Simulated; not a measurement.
# SiB4: a trial structure relaxed

Where does this trial cell of SiB4 go when cell and atoms are let free?

Method: DFT PBE, scalar-relativistic, plane waves, PAW.

### Step 1. The starting structure

The structure is hexagonal, space group P6/mmm (No. 191). The conventional cell has a = 3.334 Å, b = 3.334 Å, c = 4.228 Å, α = 90.00°, β = 90.00°, γ = 120.00°. Around Si (site symmetry 6/mmm) lie 2 B at 2.11 Å. B (site symmetry 6/mmm) has 6 B at 1.66 to 1.67 Å in its first shell of neighbours. B (site symmetry mmm) has 6 B at 1.66 to 1.67 Å in its first shell of neighbours.

Structure file:

```cif
data_structure
_symmetry_space_group_name_H-M 'P6/mmm'
_symmetry_Int_Tables_number 191
_cell_length_a 3.3344
_cell_length_b 3.3344
_cell_length_c 4.2280
_cell_angle_alpha 90.000
_cell_angle_beta 90.000
_cell_angle_gamma 120.000
_cell_volume 40.71
loop_
_atom_site_label
_atom_site_type_symbol
_atom_site_symmetry_multiplicity
_atom_site_Wyckoff_symbol
_atom_site_fract_x
_atom_site_fract_y
_atom_site_fract_z
_atom_site_occupancy
Si1 Si 1 b 0.00000 0.00000 0.50000 1
B1 B 1 a 0.00000 0.00000 0.00000 1
B2 B 3 f 0.50000 0.00000 0.00000 1
```

A structure generator made this guess: random cell by space group and Wyckoff sites (P-62m, No. 189). Its size is a rough estimate.

### Step 2. A first look at the guess

input.yaml

```yaml
crystal:
  lattice:
    - [3.33444888, 0.0, 0.0]
    - [-1.66722444, 2.88771744, 0.0]
    - [0.0, 0.0, 4.22796123]
  atoms:
    - { symbol: Si, position: [0.0, 0.0, 0.5] }
    - { symbol: B, position: [0.0, 0.0, 0.0] }
    - { symbol: B, position: [0.500802, 0.0, 0.0] }
    - { symbol: B, position: [0.0, 0.500802, 0.0] }
    - { symbol: B, position: [0.499198, 0.499198, 0.0] }
basis:
  ecutwfc: 420
kpoints:
  mp_grid: { grid: [6, 6, 4] }
hamiltonian:
  xc: pbe
scf:
  occupations: { method: gaussian, width: 0.1 }
  lower_state_search: "off"
output:
  forces: true
  stress: true
  eigenvalues: true
```

Command:

```bash
> dft run input.yaml --threads 1 --pin off --max-ram 2560MiB --backend cpu --events-out ev --progress --plain --runs-dir out
```

The log of the run (excerpt; [...] marks lines left out):

```text
[...]
SCF converged after 6 iterations
Free energy (F): -1253.136639 eV
[...]
E sigma→0 (E₀):  -1253.132012 eV
Entropy (-TS):   -0.009254 eV (-1.851 meV/atom)
Fermi energy:    11.739748 eV
[...]
--- Forces (eV/Å), atoms counted from 1 ---
  atom   1  Si     0.00000000     0.00000000     0.00000000
  atom   2  B      0.00000000     0.00000000     0.00000000
  atom   3  B     -0.06993720     0.00000000     0.00000000
  atom   4  B      0.03496860    -0.06056739     0.00000000
  atom   5  B      0.03496860     0.06056739     0.00000000
[...]
--- Stress (GPa, compression-positive) ---
       39.214124       0.000000       0.000000
        0.000000      39.214124       0.000000
        0.000000       0.000000      42.229384
  P = ⅓ Tr σ = 40.2192 GPa (402.192 kbar)
--- Band table (eV; the first three rows and the last of 21) ---
  k-point 0: bands = ["-6.8307", "1.4383", "2.1667", "2.1667", "2.5356", "4.1098", "11.6366", "12.6436", "12.6436", "14.5317", "16.4101", "16.4101", "17.1077"]
[...]
```

It took 2.7 s on 1 thread of Intel Xeon at 2.50GHz (Skylake/Cascade Lake), shared host; peak memory 0.31 GiB.

The probe gives pressure 40.2 GPa, largest force 0.07 eV/Å, gap on this mesh none (metal). A cheap, loose relaxation comes first.

### Step 3. Coarse relaxation

input.yaml, as its differences from that of step 2:

```diff
@@ -24 +24,6 @@
   eigenvalues: true
+relax:
+  adjacent_minimum: "off"
+  f_tol: 0.04
+  max_steps: 70
+  cell: { stress_tol: 0.4 }
```

Command:

```bash
> dft run input.yaml --threads 1 --pin off --max-ram 2560MiB --backend cpu --events-out ev --progress --plain --runs-dir out
```

The log of the run:

```text
Warning: RAYON_NUM_THREADS=1 ignored (pool sized by the plan → 1); use --threads N
Engine: dft, x86_64-unknown-linux-gnu
Pseudopotentials: kind: paw
Pseudopotential: Si, paw, valence charge 4, recommended cutoff 420 eV (normal), Si.paw
Pseudopotential: B, paw, valence charge 3, recommended cutoff 420 eV (normal), B.paw
Functional definition: PBE
  parameter kappa = 0.804
  parameter beta = 0.06672455060314922
  exchange = pbe_x(kappa = kappa, mu = beta*pi^2/3)
  correlation = pbe_c(beta = beta)
Crystal: 5 atoms, lattice volume = 40.711 Å³
Basis set: ecut = 420 eV, 795 PW (Γ), exchange–correlation on 48×48×60 points (8 copies of the dense FFT grid, shifted against one another)
Bands: 13, of which v1, the nominal top of the filled ones, is band 8 counted from 1 (7 counted from 0)
Symmetry: 12 space group operations
Space group: P-62m (ITA 189), of the structure as read, at distance tolerance 3.4e-5 Å
k-points: 21 of 144 (time reversal used)
Non-local potential: Si, projectors of the file, l = 0: 2, l = 1: 2, l = 2: 2
Non-local potential: B, projectors of the file, l = 0: 2, l = 1: 2, l = 2: 1
PAW form: soft (Blöchl's): semilocal exchange-correlation on the pseudo side does not see the compensation charge
PAW one-centre angular grid: Si, 110 points (default); XC on 64 Gauss nodes
PAW one-centre angular grid: B, 110 points (default); XC on 64 Gauss nodes
Initial density: superposition of atomic densities (neutral atoms: chi_scale 0, normalization atom), corrected by the library's trained network
Initial wavefunctions: pseudopotential atomic-orbital guess
Functional: x = pbe(κ = 0.804, μ = 0.2195149727645171), c = pbe(β = 0.06672455060314922)
SCF iter   1: F=—  HF=-1253.168508 eV  |F-HF|=—  |Δ(HF+E_count)|=         —  Δρ=1.22e-2  dr2=1.25e-1  ethr=1.77e-3  ⟨swp⟩=6.2  Hψ=1761  notcnv=0
preconditioner: auto → none  [metal: Δε(μ)=0.008 eV  Ē_g=11.448 eV  σ=0.100 eV  W_gap=0.04  n_scr=8 (ndim 8)  ℏωp=23.3 eV  f_vac=0.000  D(μ)=1.77/eV (n_scr^D=20)  sad-step TF]
SCF iter   2: F=—  HF=-1253.152051 eV  |F-HF|=—  |Δ(HF+E_count)|=   1.65e-2  Δρ=7.64e-3  dr2=5.96e-2  ethr=7.79e-4  ⟨swp⟩=1.0  Hψ=441  notcnv=0
SCF iter   3: F=—  HF=-1253.136617 eV  |F-HF|=—  |Δ(HF+E_count)|=   1.54e-2  Δρ=8.27e-4  dr2=1.56e-4  ethr=3.72e-4  ⟨swp⟩=2.6  Hψ=451  notcnv=0
SCF iter   4: F=—  HF=-1253.136651 eV  |F-HF|=—  |Δ(HF+E_count)|=   3.36e-5  Δρ=1.74e-4  dr2=7.09e-6  ethr=9.77e-7  ⟨swp⟩=2.6  Hψ=469  notcnv=0  defer=3
SCF iter   5: F=—  HF=-1253.136639 eV  |F-HF|=—  |Δ(HF+E_count)|=   1.20e-5  Δρ=2.69e-5  dr2=1.66e-7  ethr=4.43e-8  ⟨swp⟩=2.8  Hψ=427  notcnv=0  defer=6
SCF iter   6: F=-1253.136639 eV  HF=-1253.136639 eV  |F-HF|=7.28e-11  |Δ(HF+E_count)|=   1.19e-7  Δρ=2.76e-6  dr2=2.49e-9  ethr=6.25e-10  ⟨swp⟩=8.1  Hψ=1502  notcnv=0
SCF 1 converged in 6 iterations: F = -1253.136639 eV  dr2 = 2.49e-9
relax step   1: F+E_penalty+E_count = -1253.13663912 eV  Δ(F+E_penalty+E_count) = +0.000e0 eV  max|allowed force component| = 6.994e-2 eV/Å  Δτ_max = 0.0000 Å  P = +40.219 GPa  Ω = 40.711 Å³  (6 SCF iters, dr2 threshold 1.00e-7 eV, accepted)
Crystal: 5 atoms, lattice volume = 44.233 Å³
Basis set: ecut = 420 eV, 879 PW (Γ), exchange–correlation on 48×48×60 points (8 copies of the dense FFT grid, shifted against one another)
Initial density: handed on by an earlier stage of this run
Initial wavefunctions: those handed on with the density
SCF iter   1: F=—  HF=-1253.941137 eV  |F-HF|=—  |Δ(HF+E_count)|=         —  Δρ=1.97e-2  dr2=6.36e-1  ethr=3.10e-3  ⟨swp⟩=5.9  Hψ=1507  notcnv=0
preconditioner: auto → none  [metal: Δε(μ)=0.062 eV  Ē_g=10.856 eV  σ=0.100 eV  W_gap=0.34  n_scr=8 (ndim 8)  ℏωp=22.3 eV  f_vac=0.000  D(μ)=3.25/eV (n_scr^D=34)]
SCF iter   2: F=—  HF=-1253.823936 eV  |F-HF|=—  |Δ(HF+E_count)|=   1.17e-1  Δρ=6.81e-3  dr2=6.69e-2  ethr=3.10e-3  ⟨swp⟩=1.3  Hψ=448  notcnv=0  defer=2
SCF iter   3: F=—  HF=-1253.808306 eV  |F-HF|=—  |Δ(HF+E_count)|=   1.56e-2  Δρ=2.01e-3  dr2=5.23e-3  ethr=4.18e-4  ⟨swp⟩=1.9  Hψ=325  notcnv=0  defer=15
SCF iter   4: F=—  HF=-1253.807064 eV  |F-HF|=—  |Δ(HF+E_count)|=   1.24e-3  Δρ=2.96e-4  dr2=5.70e-5  ethr=3.27e-5  ⟨swp⟩=2.4  Hψ=375  notcnv=0  defer=15
SCF iter   5: F=—  HF=-1253.807073 eV  |F-HF|=—  |Δ(HF+E_count)|=   8.63e-6  Δρ=6.04e-5  dr2=2.05e-6  ethr=3.56e-7  ⟨swp⟩=2.2  Hψ=430  notcnv=0  defer=15
SCF iter   6: F=-1253.807073 eV  HF=-1253.807073 eV  |F-HF|=3.47e-9  |Δ(HF+E_count)|=   2.00e-7  Δρ=1.24e-5  dr2=6.07e-8  ethr=3.12e-9  ⟨swp⟩=8.4  Hψ=1511  notcnv=0
SCF 2 converged in 6 iterations: F = -1253.807073 eV  dr2 = 6.07e-8
relax step   2: F+E_penalty+E_count = -1253.80707332 eV  Δ(F+E_penalty+E_count) = -6.704e-1 eV  max|allowed force component| = 5.195e-2 eV/Å  Δτ_max = 0.0006 Å  P = +20.198 GPa  Ω = 44.233 Å³  energy of the carried Pulay correction = -7.031e-3 eV  (6 SCF iters, dr2 threshold 5.00e-7 eV, accepted)
Crystal: 5 atoms, lattice volume = 47.907 Å³
Basis set: ecut = 420 eV, 939 PW (Γ), exchange–correlation on 48×48×60 points (8 copies of the dense FFT grid, shifted against one another)
SCF iter   1: F=—  HF=-1254.207457 eV  |F-HF|=—  |Δ(HF+E_count)|=         —  Δρ=1.95e-2  dr2=7.41e-1  ethr=3.10e-3  ⟨swp⟩=6.1  Hψ=1514  notcnv=0
preconditioner: auto → none  [metal: Δε(μ)=0.034 eV  Ē_g=10.370 eV  σ=0.100 eV  W_gap=0.19  n_scr=8 (ndim 8)  ℏωp=21.5 eV  f_vac=0.000  D(μ)=4.83/eV (n_scr^D=60)]
SCF iter   2: F=—  HF=-1254.102067 eV  |F-HF|=—  |Δ(HF+E_count)|=   1.05e-1  Δρ=5.32e-3  dr2=3.87e-2  ethr=3.10e-3  ⟨swp⟩=1.0  Hψ=441  notcnv=0  defer=1
SCF iter   3: F=—  HF=-1254.096092 eV  |F-HF|=—  |Δ(HF+E_count)|=   5.97e-3  Δρ=1.93e-3  dr2=4.34e-3  ethr=2.42e-4  ⟨swp⟩=1.1  Hψ=261  notcnv=0  defer=16
SCF iter   4: F=—  HF=-1254.095499 eV  |F-HF|=—  |Δ(HF+E_count)|=   5.94e-4  Δρ=2.73e-4  dr2=6.84e-5  ethr=2.71e-5  ⟨swp⟩=2.1  Hψ=348  notcnv=0  defer=16
SCF iter   5: F=—  HF=-1254.095549 eV  |F-HF|=—  |Δ(HF+E_count)|=   5.08e-5  Δρ=7.70e-5  dr2=4.11e-6  ethr=4.28e-7  ⟨swp⟩=2.4  Hψ=409  notcnv=0  defer=16
SCF iter   6: F=-1254.095550 eV  HF=-1254.095550 eV  |F-HF|=2.14e-8  |Δ(HF+E_count)|=   5.90e-7  Δρ=1.38e-5  dr2=7.23e-8  ethr=3.12e-9  ⟨swp⟩=8.3  Hψ=1519  notcnv=0
SCF 3 converged in 6 iterations: F = -1254.095550 eV  dr2 = 7.23e-8
relax step   3: F+E_penalty+E_count = -1254.09554996 eV  Δ(F+E_penalty+E_count) = -2.885e-1 eV  max|allowed force component| = 2.252e-2 eV/Å  Δτ_max = 0.0011 Å  P = +6.113 GPa  Ω = 47.907 Å³  energy of the carried Pulay correction = -1.377e-2 eV  (6 SCF iters, dr2 threshold 5.00e-7 eV, accepted)
[... from here on, the SCF cycles and remarks between the steps are left out ...]
relax step   4: F+E_penalty+E_count = -1254.11568772 eV  Δ(F+E_penalty+E_count) = -2.014e-2 eV  max|allowed force component| = 2.934e-4 eV/Å  Δτ_max = 0.0010 Å  P = -2.358 GPa  Ω = 50.359 Å³  energy of the carried Pulay correction = -1.797e-2 eV  (6 SCF iters, dr2 threshold 5.00e-7 eV, accepted)
relax step   5: F+E_penalty+E_count = -1254.12947483 eV  Δ(F+E_penalty+E_count) = -1.379e-2 eV  max|allowed force component| = 2.690e-3 eV/Å  Δτ_max = 0.0002 Å  P = +0.089 GPa  Ω = 49.832 Å³  energy of the carried Pulay correction = -1.709e-2 eV  (6 SCF iters, dr2 threshold 5.00e-7 eV, accepted)
relax step   6: F+E_penalty+E_count = -1254.16832300 eV  Δ(F+E_penalty+E_count) = -3.885e-2 eV  max|allowed force component| = 2.044e-3 eV/Å  Δτ_max = 0.0000 Å  P = +2.061 GPa  Ω = 49.824 Å³  energy of the carried Pulay correction = -1.707e-2 eV  (6 SCF iters, dr2 threshold 5.00e-7 eV, accepted)
relax step   7: F+E_penalty+E_count = -1254.20899848 eV  Δ(F+E_penalty+E_count) = -4.068e-2 eV  max|allowed force component| = 2.758e-3 eV/Å  Δτ_max = 0.0002 Å  P = +5.059 GPa  Ω = 50.127 Å³  energy of the carried Pulay correction = -1.759e-2 eV  (6 SCF iters, dr2 threshold 5.00e-7 eV, accepted)
relax step   8: F+E_penalty+E_count = -1254.24210382 eV  Δ(F+E_penalty+E_count) = -3.311e-2 eV  max|allowed force component| = 1.329e-2 eV/Å  Δτ_max = 0.0004 Å  P = +3.155 GPa  Ω = 51.773 Å³  energy of the carried Pulay correction = -2.029e-2 eV  (6 SCF iters, dr2 threshold 5.00e-7 eV, accepted)
relax step   9: F+E_penalty+E_count = -1254.25020310 eV  Δ(F+E_penalty+E_count) = -8.099e-3 eV  max|allowed force component| = 6.243e-3 eV/Å  Δτ_max = 0.0002 Å  P = -0.542 GPa  Ω = 52.899 Å³  energy of the carried Pulay correction = -2.209e-2 eV  (6 SCF iters, dr2 threshold 5.00e-7 eV, accepted)
relax step  10: F+E_penalty+E_count = -1254.25091186 eV  Δ(F+E_penalty+E_count) = -7.088e-4 eV  max|allowed force component| = 9.820e-4 eV/Å  Δτ_max = 0.0002 Å  P = +0.006 GPa  Ω = 52.834 Å³  energy of the carried Pulay correction = -2.199e-2 eV  (6 SCF iters, dr2 threshold 5.00e-7 eV, accepted)
relax step  11: F+E_penalty+E_count = -1254.33115837 eV  Δ(F+E_penalty+E_count) = -8.025e-2 eV  max|allowed force component| = 9.843e-4 eV/Å  Δτ_max = 0.0000 Å  P = +1.118 GPa  Ω = 52.834 Å³  stress off target by 2.37e0 GPa  SCF on the basis re-selected at this cell (its energy is not comparable with the rows above)  (6 SCF iters)
relax step  12: F+E_penalty+E_count = -1254.34040750 eV  Δ(F+E_penalty+E_count) = -9.249e-3 eV  max|allowed force component| = 1.110e-4 eV/Å  Δτ_max = 0.0000 Å  P = +0.149 GPa  Ω = 53.843 Å³  energy of the carried Pulay correction = -1.436e-3 eV  (6 SCF iters, dr2 threshold 5.00e-7 eV, accepted)
relax step  13: F+E_penalty+E_count = -1254.34660953 eV  Δ(F+E_penalty+E_count) = -6.202e-3 eV  max|allowed force component| = 7.373e-3 eV/Å  Δτ_max = 0.0003 Å  P = -0.084 GPa  Ω = 55.533 Å³  energy of the carried Pulay correction = -4.081e-3 eV  (7 SCF iters, dr2 threshold 5.00e-7 eV, accepted)
relax step  14: F+E_penalty+E_count = -1254.35007587 eV  Δ(F+E_penalty+E_count) = -3.466e-3 eV  max|allowed force component| = 1.930e-3 eV/Å  Δτ_max = 0.0002 Å  P = -0.057 GPa  Ω = 54.747 Å³  energy of the carried Pulay correction = -2.795e-3 eV  (6 SCF iters, dr2 threshold 5.00e-7 eV, accepted)
relax step  15: F+E_penalty+E_count = -1254.35046064 eV  Δ(F+E_penalty+E_count) = -3.848e-4 eV  max|allowed force component| = 7.659e-4 eV/Å  Δτ_max = 0.0000 Å  P = +0.001 GPa  Ω = 55.063 Å³  energy of the carried Pulay correction = -3.290e-3 eV  (6 SCF iters, dr2 threshold 5.00e-7 eV, accepted)
Basis set: ecut = 420 eV, 1087 PW (Γ), exchange–correlation on 48×48×80 points (8 copies of the dense FFT grid, shifted against one another)
iter 1 solved again at ethr=3.10e-8 eV; its pass at ethr=3.10e-3 eV (dr2=4.97e-6 eV) is discarded
SCF iter   1: F=—  HF=-1254.354732 eV  |F-HF|=—  |Δ(HF+E_count)|=         —  Δρ=1.61e-4  dr2=1.74e-6  ethr=3.10e-8  ⟨swp⟩=3.7  Hψ=2600  notcnv=0
preconditioner: auto → none  [metal: Δε(μ)=0.093 eV  Ē_g=10.167 eV  σ=0.100 eV  W_gap=0.46  n_scr=8 (ndim 8)  ℏωp=20.0 eV  f_vac=0.000  D(μ)=3.13/eV (n_scr^D=34)]
SCF iter   2: F=—  HF=-1254.354755 eV  |F-HF|=—  |Δ(HF+E_count)|=   2.33e-5  Δρ=8.32e-5  dr2=4.13e-7  ethr=1.09e-8  ⟨swp⟩=2.8  Hψ=470  notcnv=0
SCF iter   3: F=—  HF=-1254.354760 eV  |F-HF|=—  |Δ(HF+E_count)|=   5.52e-6  Δρ=5.45e-6  dr2=3.54e-9  ethr=2.58e-9  ⟨swp⟩=2.0  Hψ=438  notcnv=0
iter 4 did not close the SCF: its close was put off for the readings that it lacked (scf_convergence_deferred on its scf_iter line)
SCF iter   4: F=-1254.354760 eV  HF=-1254.354760 eV  |F-HF|=3.64e-12  |Δ(HF+E_count)|=   1.73e-8  Δρ=4.54e-7  dr2=9.10e-11  ethr=2.21e-11  ⟨swp⟩=2.0  Hψ=441  notcnv=0
iter 5 did not close the SCF: its close was put off for the readings that it lacked (scf_convergence_deferred on its scf_iter line)
SCF iter   5: F=-1254.354760 eV  HF=-1254.354760 eV  |F-HF|=2.27e-12  |Δ(HF+E_count)|=  3.91e-11  Δρ=8.18e-8  dr2=1.77e-12  ethr=1.00e-12  ⟨swp⟩=2.1  Hψ=383  notcnv=0
SCF iter   6: F=-1254.354760 eV  HF=-1254.354760 eV  |F-HF|=2.27e-13  |Δ(HF+E_count)|=  2.73e-12  Δρ=9.78e-9  dr2=2.28e-14  ethr=1.00e-12  ⟨swp⟩=1.5  Hψ=749  notcnv=0
SCF 16 converged in 6 iterations: F = -1254.354760 eV  dr2 = 2.28e-14
relax step  16: F+E_penalty+E_count = -1254.35476039 eV  Δ(F+E_penalty+E_count) = -4.300e-3 eV  max|allowed force component| = 7.660e-4 eV/Å  Δτ_max = 0.0000 Å  P = +0.017 GPa  Ω = 55.063 Å³  stress off target by 8.49e-2 GPa  SCF on the basis re-selected at this cell (its energy is not comparable with the rows above)  (6 SCF iters)
basis re-selected at this cell: Δ(F+E_penalty+E_count) = -4.300e-3 eV, ΔP = +0.017 GPa vs the last step (what re-selecting the basis moved, of the pressure what is left beyond the Pulay correction that the steps carried, after the strain that the cell walked since its last selection, with what the two solves' SCF thresholds leave and, on support functions, any second-order correction that the steps lacked; it is no measure of the basis error at this ecutwfc). The dense FFT grid was sized anew with the basis: this SCF ran on 24×24×40 points, the steps before it on 24×24×36, so part of this shift can come from that change (see relax.cell in the input reference). This SCF's stress stands 8.49e-2 GPa from its target on what of the cell is left free (relax.cell.stress_tol is 4.00e-1 GPa) and its largest allowed force component is 7.66e-4 eV/Å (relax.f_tol is 4.00e-2 eV/Å): within both
SCF converged after 6 iterations
Free energy (F): -1254.354760 eV
Harris-Foulkes:  -1254.354760 eV  (|F-HF|=2.27e-13)
Internal energy: -1254.339120 eV  (E = F + TS)
E sigma→0 (E₀):  -1254.346940 eV
Entropy (-TS):   -0.015640 eV (-3.128 meV/atom)
Fermi energy:    7.743402 eV
--- Per-component energies (eV) ---
  E_band       = 3.428751
  E_kinetic    = 240.700442
  E_local      = -358.092154  (includes V_loc(G=0)·N_el)
  E_nonlocal   = 68.506202
  E_hartree    = 131.005082
  E_xc         = -182.585452
  E_vxc        = -197.609075  (∫ρ·V_xc dr)
  E_paw        = -826.073010  (= ΣΔE_a)
  E_vpaw       = -12.086823  (= ΣTr[D̂ρ^β])
  E_aug_tail   = -0.000004  (compensation charges beyond the density's cutoff)
  E_ewald      = -327.800227
  E_smearing   = -0.015640  (= −TS)
  E_closure    = 0.000000  (closes the sum)
  Σ components = -1254.354760   (vs F -1254.354760, Δ=0.00e0)
--- Forces (eV/Å), atoms counted from 1 ---
  atom   1  Si    -0.00000000    -0.00000000     0.00000000
  atom   2  B     -0.00000000    -0.00000000     0.00000000
  atom   3  B     -0.00076604    -0.00000000    -0.00000000
  atom   4  B      0.00038302    -0.00066341    -0.00000000
  atom   5  B      0.00038302     0.00066341     0.00000000
  max |Σ_I F_I| component: 7.06e-23 eV/Å
--- Stress (GPa, compression-positive) ---
        0.068662       0.000000      -0.000000
        0.000000       0.068662      -0.000000
       -0.000000      -0.000000      -0.084937
  P = ⅓ Tr σ = 0.0175 GPa (0.175 kbar)
--- Band table (eV; the first three rows and the last of 21) ---
  k-point 0: bands = ["-9.3013", "-0.9217", "-0.9217", "-0.8410", "-0.8081", "-0.5014", "8.6983", "8.9938", "8.9938", "9.7473", "12.1012", "12.1012", "13.2833"]
  k-point 1: bands = ["-9.2774", "-2.0000", "-0.9195", "-0.9195", "-0.8402", "1.2553", "7.9677", "9.0195", "9.0195", "9.1553", "11.9323", "11.9323", "12.4881"]
  k-point 2: bands = ["-9.2529", "-2.4787", "-0.9172", "-0.9172", "-0.8393", "2.6163", "6.5276", "9.0460", "9.0460", "9.1061", "11.7823", "11.7823", "12.1157"]
  k-point 20: bands = ["-5.5811", "-5.4222", "-5.4222", "1.1058", "4.0525", "4.0525", "4.5472", "4.5472", "7.0937", "8.6111", "8.6111", "8.9096", "13.8871"]
--- Relaxed structure (14 steps of the walk, 14 accepted, 2 SCFs on fresh bases) ---
  F+E_penalty+E_count = -1254.35476039 eV   max|allowed force component| = 7.660e-4 eV/Å   (the final SCF, on the basis selected at the relaxed cell)
  cell:  # Å, volume = 55.0632 Å³
    - [3.421382007441548, 4.239160809402165e-33, 0.0]
    - [-1.710691003720774, 2.9630037344953797, 0.0]
    - [0.0, 0.0, 5.431595566213359]
  atoms:
    - { symbol: Si, position: [3.385122713861914e-20, -2.2527179935939344e-20, 0.5] }
    - { symbol: B, position: [3.385122713861937e-20, -2.2527179935939323e-20, 0.0] }
    - { symbol: B, position: [0.5000084510631083, -2.2527179935939344e-20, 0.0] }
    - { symbol: B, position: [-5.551115123125783e-17, 0.5000084510631082, 0.0] }
    - { symbol: B, position: [0.49999154893689157, 0.4999915489368916, 0.0] }
```

Wall time 54 s (1 thread of Intel Xeon at 2.50GHz (Skylake/Cascade Lake), shared host); peak memory 0.34 GiB.

Step by step:

```
step  E - E(step 1) (eV/cell)  largest force component (eV/Å)  pressure (GPa)  volume (Å³)
   1                   0.0000                          0.0699           40.22        40.71
   2                  -0.6704                          0.0520           20.20        44.23
   3                  -0.9589                          0.0225            6.11        47.91
   4                  -0.9790                          0.0003           -2.36        50.36
   5                  -0.9928                          0.0027            0.09        49.83
   6                  -1.0317                          0.0020            2.06        49.82
   7                  -1.0724                          0.0028            5.06        50.13
   8                  -1.1055                          0.0133            3.15        51.77
   9                  -1.1136                          0.0062           -0.54        52.90
  10                  -1.1143                          0.0010            0.01        52.83
  11                  -1.1945                          0.0010            1.12        52.83
  12                  -1.2038                          0.0001            0.15        53.84
  13                  -1.2100                          0.0074           -0.08        55.53
  14                  -1.2134                          0.0019           -0.06        54.75
  15                  -1.2138                          0.0008            0.00        55.06
  16                  -1.2181                          0.0008            0.02        55.06
```

Step 1 is the start. Steps 11, 16 each repeat the geometry before them on a plane-wave basis chosen anew, so the energy can jump there without any move.

|  | before | after | change |
| --- | --- | --- | --- |
| a (Å) | 3.334 | 3.421 | +2.6 % |
| b (Å) | 3.334 | 3.421 | +2.6 % |
| c (Å) | 4.228 | 5.432 | +28.5 % |
| volume (Å³/atom) | 8.14 | 11.01 | +35.3 % |
| shortest distance (Å) | 1.665 | 1.711 | +2.8 % |
| space group (0.01 Å) | P6/mmm | P6/mmm | same |

(Continued in part 2 of 2.)
